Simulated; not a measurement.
# Nb: one candidate structure, part 3 of 3

Aim: relax Nb from this start, alpha-gallium type (Cmce, No. 64), and see where it ends.

DFT r2SCAN, scalar-relativistic, plane waves, PAW. Earlier steps stand in the parts before.

## Step 5: The relaxation

input.yaml reads:

```yaml
crystal:
  lattice:
    - [0.0, 2.3135210143, 5.0938047682]
    - [1.5963781221, 0.0, 5.0938047682]
    - [1.5963781221, 2.3135210143, 0.0]
  atoms:
    - { symbol: Nb, position: [0.1353525616, 0.1353525616, 0.8646474384] }
    - { symbol: Nb, position: [0.8646474384, 0.8646474384, 0.1353525616] }
basis:
  ecutwfc: 500
kpoints:
  mp_grid: { grid: [22, 22, 22] }
hamiltonian:
  xc: r2scan
scf:
  occupations: { method: gaussian, width: 0.1 }
output:
  forces: true
  stress: true
  eigenvalues: true
relax:
  adjacent_minimum: "off"
  f_tol: 0.01
  max_steps: 80
  cell: { stress_tol: 0.05 }
```

Output:

```text
Warning: RAYON_NUM_THREADS=1 ignored (pool sized by the plan → 1); use --threads N
Engine: dft, x86_64-unknown-linux-gnu
Pseudopotentials: kind: paw
Pseudopotential: Nb, paw, valence charge 13, recommended cutoff 500 eV (meta_gga), Nb.paw
Functional definition: r2SCAN
  parameter k0 = 0.174
  parameter k1 = 0.065
  parameter a1 = 4.9479
  exchange = r2scan_x(k0 = k0, k1 = k1, a1 = a1)
  correlation = r2scan_c
Crystal: 2 atoms, lattice volume = 37.625 Å³
Basis set: ecut = 500 eV, 955 PW (Γ), exchange–correlation on 180×160×96 points (64 copies of the dense FFT grid, shifted against one another)
Bands: 17, of which v1, the nominal top of the filled ones, is band 13 counted from 1 (12 counted from 0)
Symmetry: 8 space group operations
Space group: Fmmm (ITA 69), of the structure as read, at distance tolerance 3.4e-5 Å
k-points: 1530 of 10648
Non-local potential: Nb, projectors of the file, l = 0: 3, l = 1: 2, l = 2: 2, l = 3: 1
PAW form: soft (Blöchl's): semilocal exchange-correlation on the pseudo side does not see the compensation charge
PAW frozen core: Nb, regenerated for the run's functional (the file was generated under x = pbe(κ = 0.804, μ = 0.2195149727645171), c = pbe(β = 0.06672455060314922))
PAW one-centre angular grid: Nb, 590 points (default); XC on 160 Gauss nodes
Initial density: superposition of atomic densities (neutral atoms: chi_scale 0, normalization atom), corrected by the library's trained network
Initial wavefunctions: pseudopotential atomic-orbital guess
Functional: x = r2scan, c = r2scan; τ floored in thin density (d = 2e-4 eV/Å³)
SCF iter   1: F=—  HF=-9126.578835 eV  |F-HF|=—  |Δ(HF+E_count)|=         —  Δρ=1.25e-2  dr2=4.91e-2  dr2_τ=2.43e-2  ethr=1.77e-3  ⟨swp⟩=5.1  Hψ=120334  notcnv=0
preconditioner: auto → Kerker (q_TF=auto, 2.565 Å⁻¹)  [metal: Δε(μ)=0.000 eV  Ē_g=4.263 eV  σ=0.100 eV  W_gap=0.00  n_scr=12 (ndim 8)  ℏωp=19.1 eV  f_vac=0.000  D(μ)=1.71/eV (n_scr^D=14)]
SCF iter   2: F=—  HF=-9126.574905 eV  |F-HF|=—  |Δ(HF+E_count)|=   3.93e-3  Δρ=6.81e-3  dr2=1.59e-2  dr2_τ=6.54e-4  ethr=1.89e-4  ⟨swp⟩=1.1  Hψ=38755  notcnv=0
SCF iter   3: F=—  HF=-9126.573976 eV  |F-HF|=—  |Δ(HF+E_count)|=   9.29e-4  Δρ=1.11e-3  dr2=6.69e-4  dr2_τ=3.31e-5  ethr=6.12e-5  ⟨swp⟩=3.0  Hψ=46073  notcnv=0
SCF iter   4: F=—  HF=-9126.574150 eV  |F-HF|=—  |Δ(HF+E_count)|=   1.74e-4  Δρ=2.21e-4  dr2=1.99e-5  dr2_τ=1.05e-6  ethr=2.57e-6  ⟨swp⟩=2.0  Hψ=33801  notcnv=0
SCF iter   5: F=—  HF=-9126.574159 eV  |F-HF|=—  |Δ(HF+E_count)|=   9.08e-6  Δρ=4.39e-5  dr2=5.96e-7  dr2_τ=1.55e-7  ethr=7.65e-8  ⟨swp⟩=2.4  Hψ=43922  notcnv=0
SCF iter   6: F=-9126.574159 eV  HF=-9126.574159 eV  |F-HF|=2.88e-8  |Δ(HF+E_count)|=   4.51e-7  Δρ=1.31e-5  dr2=5.31e-8  dr2_τ=3.32e-9  ethr=3.85e-10  ⟨swp⟩=5.2  Hψ=116741  notcnv=0
SCF 1 converged in 6 iterations: F = -9126.574159 eV  dr2 = 5.31e-8
relax step   1: F+E_penalty+E_count = -9126.57415918 eV  Δ(F+E_penalty+E_count) = +0.000e0 eV  max|allowed force component| = 1.161e-1 eV/Å  Δτ_max = 0.0000 Å  P = -0.440 GPa  Ω = 37.625 Å³  (6 SCF iters, dr2 threshold 1.00e-7 eV, accepted)
Crystal: 2 atoms, lattice volume = 37.292 Å³
Basis set: ecut = 500 eV, 943 PW (Γ), exchange–correlation on 180×160×96 points (64 copies of the dense FFT grid, shifted against one another)
Initial density: handed on by an earlier stage of this run
Initial wavefunctions: those handed on with the density
iter 1 solved again at ethr=2.47e-5 eV; its pass at ethr=3.10e-3 eV (dr2=6.43e-3 eV) is discarded
SCF iter   1: F=—  HF=-9126.543040 eV  |F-HF|=—  |Δ(HF+E_count)|=         —  Δρ=3.24e-3  dr2=6.62e-3  dr2_τ=4.70e-2  ethr=2.47e-5  ⟨swp⟩=1.1  Hψ=170519  notcnv=0
preconditioner: auto → Kerker (q_TF=auto, 2.569 Å⁻¹)  [metal: Δε(μ)=0.002 eV  Ē_g=4.267 eV  σ=0.100 eV  W_gap=0.01  n_scr=12 (ndim 8)  ℏωp=19.2 eV  f_vac=0.000  D(μ)=1.59/eV (n_scr^D=14)]
SCF iter   2: F=—  HF=-9126.574126 eV  |F-HF|=—  |Δ(HF+E_count)|=   3.11e-2  Δρ=1.40e-3  dr2=1.03e-3  dr2_τ=6.53e-5  ethr=2.47e-5  ⟨swp⟩=2.0  Hψ=46075  notcnv=0
SCF iter   3: F=—  HF=-9126.574177 eV  |F-HF|=—  |Δ(HF+E_count)|=   5.11e-5  Δρ=5.53e-4  dr2=2.48e-4  dr2_τ=9.02e-6  ethr=3.95e-6  ⟨swp⟩=2.0  Hψ=32987  notcnv=0
SCF iter   4: F=—  HF=-9126.574160 eV  |F-HF|=—  |Δ(HF+E_count)|=   1.68e-5  Δρ=1.83e-4  dr2=2.13e-5  dr2_τ=5.50e-7  ethr=9.55e-7  ⟨swp⟩=2.1  Hψ=34682  notcnv=0
SCF iter   5: F=—  HF=-9126.574157 eV  |F-HF|=—  |Δ(HF+E_count)|=   3.17e-6  Δρ=4.23e-5  dr2=4.84e-7  dr2_τ=6.31e-8  ethr=8.19e-8  ⟨swp⟩=2.0  Hψ=33600  notcnv=0
SCF iter   6: F=-9126.574157 eV  HF=-9126.574157 eV  |F-HF|=3.16e-8  |Δ(HF+E_count)|=   3.27e-7  Δρ=1.34e-5  dr2=1.07e-7  dr2_τ=2.36e-9  ethr=7.69e-10  ⟨swp⟩=5.0  Hψ=114437  notcnv=0
SCF 2 converged in 6 iterations: F = -9126.574157 eV  dr2 = 1.07e-7
relax step   2: F+E_penalty+E_count = -9126.57415702 eV  Δ(F+E_penalty+E_count) = +2.161e-6 eV  max|allowed force component| = 1.889e-1 eV/Å  Δτ_max = 0.0157 Å  P = +0.493 GPa  Ω = 37.292 Å³  energy of the carried Pulay correction = +1.877e-4 eV  (6 SCF iters, dr2 threshold 2.00e-7 eV, rejected (line search))
Crystal: 2 atoms, lattice volume = 37.479 Å³
iter 1 solved again at ethr=1.20e-5 eV; its pass at ethr=3.10e-3 eV (dr2=3.13e-3 eV) is discarded
SCF iter   1: F=—  HF=-9126.565072 eV  |F-HF|=—  |Δ(HF+E_count)|=         —  Δρ=2.11e-3  dr2=3.08e-3  dr2_τ=1.74e-2  ethr=1.20e-5  ⟨swp⟩=1.1  Hψ=168701  notcnv=0
preconditioner: auto → Kerker (q_TF=auto, 2.567 Å⁻¹)  [metal: Δε(μ)=0.000 eV  Ē_g=4.248 eV  σ=0.100 eV  W_gap=0.00  n_scr=12 (ndim 8)  ℏωp=19.2 eV  f_vac=0.000  D(μ)=1.67/eV (n_scr^D=14)]
SCF iter   2: F=—  HF=-9126.576548 eV  |F-HF|=—  |Δ(HF+E_count)|=   1.15e-2  Δρ=8.10e-4  dr2=2.98e-4  dr2_τ=2.97e-5  ethr=1.18e-5  ⟨swp⟩=2.0  Hψ=42999  notcnv=0
SCF iter   3: F=—  HF=-9126.576591 eV  |F-HF|=—  |Δ(HF+E_count)|=   4.27e-5  Δρ=3.81e-4  dr2=1.01e-4  dr2_τ=3.88e-6  ethr=1.15e-6  ⟨swp⟩=1.5  Hψ=29391  notcnv=0
SCF iter   4: F=—  HF=-9126.576589 eV  |F-HF|=—  |Δ(HF+E_count)|=   1.91e-6  Δρ=8.91e-5  dr2=5.40e-6  dr2_τ=1.39e-7  ethr=3.90e-7  ⟨swp⟩=2.1  Hψ=34813  notcnv=0
SCF iter   5: F=—  HF=-9126.576588 eV  |F-HF|=—  |Δ(HF+E_count)|=   1.08e-6  Δρ=2.27e-5  dr2=1.81e-7  dr2_τ=1.88e-8  ethr=2.08e-8  ⟨swp⟩=2.0  Hψ=33548  notcnv=0
SCF iter   6: F=—  HF=-9126.576588 eV  |F-HF|=—  |Δ(HF+E_count)|=   5.08e-8  Δρ=7.38e-6  dr2=3.78e-8  dr2_τ=5.77e-10  ethr=6.98e-10  ⟨swp⟩=2.0  Hψ=33145  notcnv=0
SCF iter   7: F=—  HF=-9126.576588 eV  |F-HF|=—  |Δ(HF+E_count)|=  6.04e-10  Δρ=2.55e-6  dr2=3.69e-9  dr2_τ=6.56e-11  ethr=1.46e-10  ⟨swp⟩=2.0  Hψ=33342  notcnv=0
SCF iter   8: F=—  HF=-9126.576588 eV  |F-HF|=—  |Δ(HF+E_count)|=  3.46e-11  Δρ=1.30e-6  dr2=9.45e-10  dr2_τ=1.74e-11  ethr=1.42e-11  ⟨swp⟩=1.5  Hψ=31353  notcnv=0
SCF iter   9: F=—  HF=-9126.576588 eV  |F-HF|=—  |Δ(HF+E_count)|=  5.46e-12  Δρ=5.78e-7  dr2=1.94e-10  dr2_τ=3.87e-12  ethr=3.63e-12  ⟨swp⟩=1.9  Hψ=34421  notcnv=0
SCF iter  10: F=-9126.576588 eV  HF=-9126.576588 eV  |F-HF|=1.82e-12  |Δ(HF+E_count)|=  3.64e-12  Δρ=3.83e-8  dr2=5.23e-13  dr2_τ=3.41e-14  ethr=1.00e-12  ⟨swp⟩=4.0  Hψ=122552  notcnv=0
SCF 3 converged in 10 iterations: F = -9126.576588 eV  dr2 = 5.23e-13
relax step   3: F+E_penalty+E_count = -9126.57658771 eV  Δ(F+E_penalty+E_count) = -2.429e-3 eV  max|allowed force component| = 1.285e-2 eV/Å  Δτ_max = 0.0061 Å  P = -0.021 GPa  Ω = 37.479 Å³  energy of the carried Pulay correction = +8.244e-5 eV  (10 SCF iters, accepted)
Crystal: 2 atoms, lattice volume = 37.467 Å³
iter 1 solved again at ethr=3.45e-7 eV; its pass at ethr=3.10e-3 eV (dr2=8.96e-5 eV) is discarded
SCF iter   1: F=—  HF=-9126.576431 eV  |F-HF|=—  |Δ(HF+E_count)|=         —  Δρ=5.84e-4  dr2=1.56e-4  dr2_τ=4.64e-4  ethr=3.45e-7  ⟨swp⟩=2.4  Hψ=167986  notcnv=0
eigensolver tolerance schedule calibrated: the retry pair's looser diagonalisation under-reported the residual by θ = 0.43 (0.11/decade); ethr = c·dr2/N_el runs at the constant in force after the calibration composes with the one it found (an armed cap, an earlier calibration), c = 8.7e-2
preconditioner: auto → Kerker (q_TF=auto, 2.567 Å⁻¹)  [metal: Δε(μ)=0.001 eV  Ē_g=4.247 eV  σ=0.100 eV  W_gap=0.00  n_scr=12 (ndim 8)  ℏωp=19.2 eV  f_vac=0.000  D(μ)=1.67/eV (n_scr^D=14)]
SCF iter   2: F=—  HF=-9126.576808 eV  |F-HF|=—  |Δ(HF+E_count)|=   3.77e-4  Δρ=2.01e-4  dr2=1.22e-5  dr2_τ=3.12e-6  ethr=3.45e-7  ⟨swp⟩=2.0  Hψ=43382  notcnv=0
SCF iter   3: F=—  HF=-9126.576811 eV  |F-HF|=—  |Δ(HF+E_count)|=   3.03e-6  Δρ=9.76e-5  dr2=3.52e-6  dr2_τ=9.80e-8  ethr=4.04e-8  ⟨swp⟩=1.9  Hψ=34018  notcnv=0
SCF iter   4: F=-9126.576811 eV  HF=-9126.576811 eV  |F-HF|=1.64e-8  |Δ(HF+E_count)|=   1.61e-7  Δρ=1.81e-5  dr2=1.39e-7  dr2_τ=8.38e-9  ethr=6.66e-10  ⟨swp⟩=3.0  Hψ=104945  notcnv=0
the search or the solves at the SCF's close seem to have found levels that the self-consistency loop had missed (the run counts 1). By its estimate they hold under 1e-12 electrons; where the run keeps them, the occupations were computed again with them
SCF 4 converged in 4 iterations: F = -9126.576811 eV  dr2 = 1.39e-7
relax step   4: F+E_penalty+E_count = -9126.57681137 eV  Δ(F+E_penalty+E_count) = -2.237e-4 eV  max|allowed force component| = 1.171e-2 eV/Å  Δτ_max = 0.0009 Å  P = +0.004 GPa  Ω = 37.467 Å³  energy of the carried Pulay correction = +8.904e-5 eV  (4 SCF iters, dr2 threshold 2.00e-7 eV, accepted)
Crystal: 2 atoms, lattice volume = 37.462 Å³
Basis set: ecut = 500 eV, 947 PW (Γ), exchange–correlation on 180×160×96 points (64 copies of the dense FFT grid, shifted against one another)
iter 1 solved again at ethr=1.00e-7 eV; its pass at ethr=3.10e-3 eV (dr2=2.61e-5 eV) is discarded
SCF iter   1: F=—  HF=-9126.576754 eV  |F-HF|=—  |Δ(HF+E_count)|=         —  Δρ=2.53e-4  dr2=3.08e-5  dr2_τ=1.29e-4  ethr=1.00e-7  ⟨swp⟩=2.0  Hψ=164912  notcnv=0
preconditioner: auto → Kerker (q_TF=auto, 2.567 Å⁻¹)  [metal: Δε(μ)=0.002 eV  Ē_g=4.249 eV  σ=0.100 eV  W_gap=0.01  n_scr=12 (ndim 8)  ℏωp=19.2 eV  f_vac=0.000  D(μ)=1.68/eV (n_scr^D=14)]
SCF iter   2: F=—  HF=-9126.576836 eV  |F-HF|=—  |Δ(HF+E_count)|=   8.14e-5  Δρ=1.28e-4  dr2=7.06e-6  dr2_τ=2.87e-7  ethr=1.00e-7  ⟨swp⟩=2.0  Hψ=42712  notcnv=0
SCF iter   3: F=—  HF=-9126.576836 eV  |F-HF|=—  |Δ(HF+E_count)|=   7.00e-7  Δρ=4.61e-5  dr2=1.28e-6  dr2_τ=7.00e-8  ethr=2.72e-8  ⟨swp⟩=2.2  Hψ=33732  notcnv=0
SCF iter   4: F=—  HF=-9126.576836 eV  |F-HF|=—  |Δ(HF+E_count)|=   5.62e-8  Δρ=1.34e-5  dr2=7.97e-8  dr2_τ=3.30e-9  ethr=4.90e-9  ⟨swp⟩=2.1  Hψ=34480  notcnv=0
SCF iter   5: F=-9126.576836 eV  HF=-9126.576836 eV  |F-HF|=6.62e-10  |Δ(HF+E_count)|=   1.35e-9  Δρ=2.72e-6  dr2=2.16e-9  dr2_τ=1.94e-10  ethr=8.42e-11  ⟨swp⟩=4.0  Hψ=85217  notcnv=0
SCF 5 converged in 5 iterations: F = -9126.576836 eV  dr2 = 2.16e-9
relax step   5: F+E_penalty+E_count = -9126.57683634 eV  Δ(F+E_penalty+E_count) = -2.497e-5 eV  max|allowed force component| = 1.331e-3 eV/Å  Δτ_max = 0.0008 Å  P = +0.053 GPa  Ω = 37.462 Å³  energy of the carried Pulay correction = +9.204e-5 eV  (5 SCF iters, dr2 threshold 2.19e-8 eV, accepted)
Crystal: 2 atoms, lattice volume = 37.476 Å³
iter 1 solved again at ethr=7.11e-9 eV; its pass at ethr=3.10e-3 eV (dr2=1.85e-6 eV) is discarded
SCF iter   1: F=—  HF=-9126.576817 eV  |F-HF|=—  |Δ(HF+E_count)|=         —  Δρ=5.81e-5  dr2=1.81e-6  dr2_τ=1.57e-5  ethr=7.11e-9  ⟨swp⟩=2.0  Hψ=164870  notcnv=0
preconditioner: auto → Kerker (q_TF=auto, 2.567 Å⁻¹)  [metal: Δε(μ)=0.000 eV  Ē_g=4.247 eV  σ=0.100 eV  W_gap=0.00  n_scr=12 (ndim 8)  ℏωp=19.2 eV  f_vac=0.000  D(μ)=1.68/eV (n_scr^D=14)]
SCF iter   2: F=—  HF=-9126.576831 eV  |F-HF|=—  |Δ(HF+E_count)|=   1.40e-5  Δρ=3.20e-5  dr2=3.53e-7  dr2_τ=1.30e-8  ethr=6.95e-9  ⟨swp⟩=2.0  Hψ=46006  notcnv=0
SCF iter   3: F=—  HF=-9126.576831 eV  |F-HF|=—  |Δ(HF+E_count)|=   8.37e-8  Δρ=1.21e-5  dr2=8.24e-8  dr2_τ=4.84e-9  ethr=1.36e-9  ⟨swp⟩=2.4  Hψ=34784  notcnv=0
SCF iter   4: F=—  HF=-9126.576831 eV  |F-HF|=—  |Δ(HF+E_count)|=   3.18e-9  Δρ=3.92e-6  dr2=9.31e-9  dr2_τ=2.39e-10  ethr=3.17e-10  ⟨swp⟩=2.1  Hψ=34900  notcnv=0
SCF iter   5: F=-9126.576831 eV  HF=-9126.576831 eV  |F-HF|=6.06e-10  |Δ(HF+E_count)|=   1.13e-9  Δρ=1.55e-6  dr2=1.35e-9  dr2_τ=5.21e-11  ethr=3.30e-11  ⟨swp⟩=4.0  Hψ=79388  notcnv=0
SCF 6 converged in 5 iterations: F = -9126.576831 eV  dr2 = 1.35e-9
relax step   6: F+E_penalty+E_count = -9126.57683119 eV  Δ(F+E_penalty+E_count) = +5.150e-6 eV  max|allowed force component| = 1.041e-4 eV/Å  Δτ_max = 0.0003 Å  P = +0.001 GPa  Ω = 37.476 Å³  energy of the carried Pulay correction = +8.412e-5 eV  (5 SCF iters, dr2 threshold 8.58e-9 eV, accepted)
Initial wavefunctions: pseudopotential atomic-orbital guess (no wavefunctions were taken with the density)
iter 1 solved again at ethr=2.11e-8 eV; its pass at ethr=3.10e-3 eV (dr2=5.48e-6 eV) is discarded
SCF iter   1: F=—  HF=-9126.576746 eV  |F-HF|=—  |Δ(HF+E_count)|=         —  Δρ=3.21e-5  dr2=3.92e-8  dr2_τ=4.07e-7  ethr=2.11e-8  ⟨swp⟩=3.4  Hψ=193314  notcnv=0
SCF iter   2: F=—  HF=-9126.576746 eV  |F-HF|=—  |Δ(HF+E_count)|=   8.23e-8  Δρ=1.69e-5  dr2=1.17e-8  dr2_τ=1.74e-8  ethr=1.51e-10  ⟨swp⟩=2.4  Hψ=41329  notcnv=0
SCF iter   3: F=—  HF=-9126.576746 eV  |F-HF|=—  |Δ(HF+E_count)|=   7.55e-8  Δρ=1.15e-6  dr2=1.48e-10  dr2_τ=1.77e-10  ethr=4.51e-11  ⟨swp⟩=2.0  Hψ=41943  notcnv=0
SCF iter   4: F=-9126.576746 eV  HF=-9126.576746 eV  |F-HF|=1.27e-11  |Δ(HF+E_count)|=  2.46e-10  Δρ=1.96e-7  dr2=1.25e-11  dr2_τ=2.43e-12  ethr=1.00e-12  ⟨swp⟩=6.2  Hψ=122036  notcnv=0
SCF 7 converged in 4 iterations: F = -9126.576746 eV  dr2 = 1.25e-11
relax step   7: F+E_penalty+E_count = -9126.57674588 eV  Δ(F+E_penalty+E_count) = +8.531e-5 eV  max|allowed force component| = 1.012e-4 eV/Å  Δτ_max = 0.0000 Å  P = -0.000 GPa  Ω = 37.476 Å³  stress off target by 2.39e-3 GPa  SCF on the basis re-selected at this cell (its energy is not comparable with the rows above)  (4 SCF iters)
basis re-selected at this cell: Δ(F+E_penalty+E_count) = +8.531e-5 eV, ΔP = -0.001 GPa vs the last step (what re-selecting the basis moved, of the pressure what is left beyond the Pulay correction that the steps carried, after the strain that the cell walked since its last selection, with what the two solves' SCF thresholds leave and, on support functions, any second-order correction that the steps lacked; it is no measure of the basis error at this ecutwfc). This SCF's stress stands 2.39e-3 GPa from its target on what of the cell is left free (relax.cell.stress_tol is 5.00e-2 GPa) and its largest allowed force component is 1.01e-4 eV/Å (relax.f_tol is 1.00e-2 eV/Å): within both
SCF converged after 4 iterations
Free energy (F): -9126.576746 eV
Harris-Foulkes:  -9126.576746 eV  (|F-HF|=1.27e-11)
Internal energy: -9126.568360 eV  (E = F + TS)
E sigma→0 (E₀):  -9126.572553 eV
Entropy (-TS):   -0.008386 eV (-4.193 meV/atom)
Fermi energy:    17.294048 eV
--- Per-component energies (eV) ---
  E_band       = -178.321577
  E_kinetic    = 788.249247
  E_local      = -1485.050799  (includes V_loc(G=0)·N_el)
  E_nonlocal   = 240.197370
  E_hartree    = 469.255299
  E_xc         = -338.963506
  E_vxc        = -472.997226  (∫ρ·V_xc dr)
  E_paw        = -6180.880478  (= ΣΔE_a)
  E_vpaw       = -217.059657  (= ΣTr[D̂ρ^β])
  E_aug_tail   = 0.000008  (compensation charges beyond the density's cutoff)
  E_vtau       = 29.828869  (kinetic-family band-sum trace: ∫τ·v_τ [+ j·A + Jᵃ·Aᵃ] dr)
  E_ewald      = -2618.990641
  E_core_change = -0.384861  (= ΣΔE_core)
  E_smearing   = -0.008386  (= −TS)
  E_closure    = 0.000000  (closes the sum)
  Σ components = -9126.576746   (vs F -9126.576746, Δ=0.00e0)
--- Forces (eV/Å), atoms counted from 1 ---
  atom   1  Nb     0.00000000     0.00000000    -0.00010123
  atom   2  Nb     0.00000000     0.00000000     0.00010123
  max |Σ_I F_I| component: 2.71e-20 eV/Å
--- Stress (GPa, compression-positive) ---
       -0.000328       0.000000       0.000000
        0.000000       0.001424       0.000000
        0.000000       0.000000      -0.002388
  P = ⅓ Tr σ = -0.0004 GPa (-0.004 kbar)
--- Band table (eV; the first three rows and the last of 1530) ---
  k-point 0: bands = ["-39.2917", "-39.0367", "-15.4195", "-14.0433", "-13.8799", "-13.8520", "-13.7288", "-13.6585", "10.8654", "13.6871", "15.6339", "15.9759", "16.5604", "18.2360", "19.4566", "19.6594", "20.2687"]
  k-point 1: bands = ["-39.2873", "-39.0345", "-15.4112", "-14.0630", "-13.8943", "-13.8487", "-13.7424", "-13.6720", "10.9399", "13.7555", "15.6639", "15.9818", "16.5676", "17.9851", "19.4044", "19.6366", "20.2361"]
  k-point 2: bands = ["-39.2745", "-39.0282", "-15.3868", "-14.1205", "-13.9464", "-13.8428", "-13.7715", "-13.7078", "11.1577", "13.9495", "15.7373", "15.9949", "16.5840", "17.4569", "19.2746", "19.6112", "20.1646"]
  k-point 1529: bands = ["-39.1910", "-39.1407", "-14.6866", "-14.6437", "-14.1139", "-13.8060", "-13.7267", "-13.6606", "12.4337", "12.6457", "15.0009", "15.5773", "17.0797", "17.9034", "18.1679", "19.9685", "20.1021"]
--- Relaxed structure (6 steps of the walk, 5 accepted, 1 SCFs on fresh bases) ---
  F+E_penalty+E_count = -9126.57674588 eV   max|allowed force component| = 1.012e-4 eV/Å   (the final SCF, on the basis selected at the relaxed cell)
  cell:  # Å, volume = 37.4757 Å³
    - [0.0, 2.3216086140318617, 5.047652143440061]
    - [1.59897248932277, 0.0, 5.047652143440061]
    - [1.59897248932277, 2.3216086140318617, 0.0]
  atoms:
    - { symbol: Nb, position: [0.13477187798249946, 0.13477187798249957, 0.8652281220175004] }
    - { symbol: Nb, position: [0.8652281220175004, 0.8652281220175004, 0.13477187798249957] }
```

Run time: 6.9 min. Hardware: 1 thread of an x86-64 CPU, shared host; peak memory 1.7 GiB.

Relaxation path:

| step | E - E(step 1) (eV/cell) | largest force component (eV/Å) | pressure (GPa) | volume (Å³) |
| --- | --- | --- | --- | --- |
| 1 | 0.0000 | 0.1161 | -0.44 | 37.63 |
| 2 | 0.0000 | 0.1889 | 0.49 | 37.29 |
| 3 | -0.0024 | 0.0128 | -0.02 | 37.48 |
| 4 | -0.0027 | 0.0117 | 0.00 | 37.47 |
| 5 | -0.0027 | 0.0013 | 0.05 | 37.46 |
| 6 | -0.0027 | 0.0001 | 0.00 | 37.48 |
| 7 | -0.0026 | 0.0001 | 0.00 | 37.48 |

Step 1 is the start. Step 7 repeats the geometry before it on a plane-wave basis chosen anew for that cell, so its energy need not be comparable with the rows above.

Lengths and angles in the start's conventional setting:

|  | before | after | change |
| --- | --- | --- | --- |
| a (Å) | 3.193 | 3.198 | +0.2 % |
| b (Å) | 4.627 | 4.643 | +0.3 % |
| c (Å) | 10.188 | 10.095 | -0.9 % |
| volume (Å³/atom) | 18.81 | 18.74 | -0.4 % |
| shortest distance (Å) | 2.758 | 2.721 | -1.3 % |
| space group (0.01 Å) | Fmmm | Fmmm | same |

Forces and stress were held to the start's 8 operations: a distortion of lower symmetry was not tested.

## Step 6: Results

The summary covers parts 1 to 3. Changes of volume or cell count from the first structure of part 1.

| quantity | value |
| --- | --- |
| cell (conventional) | a = 3.198 Å, b = 4.643 Å, c = 10.095 Å, α = 90.00°, β = 90.00°, γ = 90.00° |
| space group | Fmmm (No. 69) |
| volume | 18.74 Å³/atom |
| gap on the mesh | none (metal) |

The structure ended in another space group than at the start: Cmce to Fmmm.
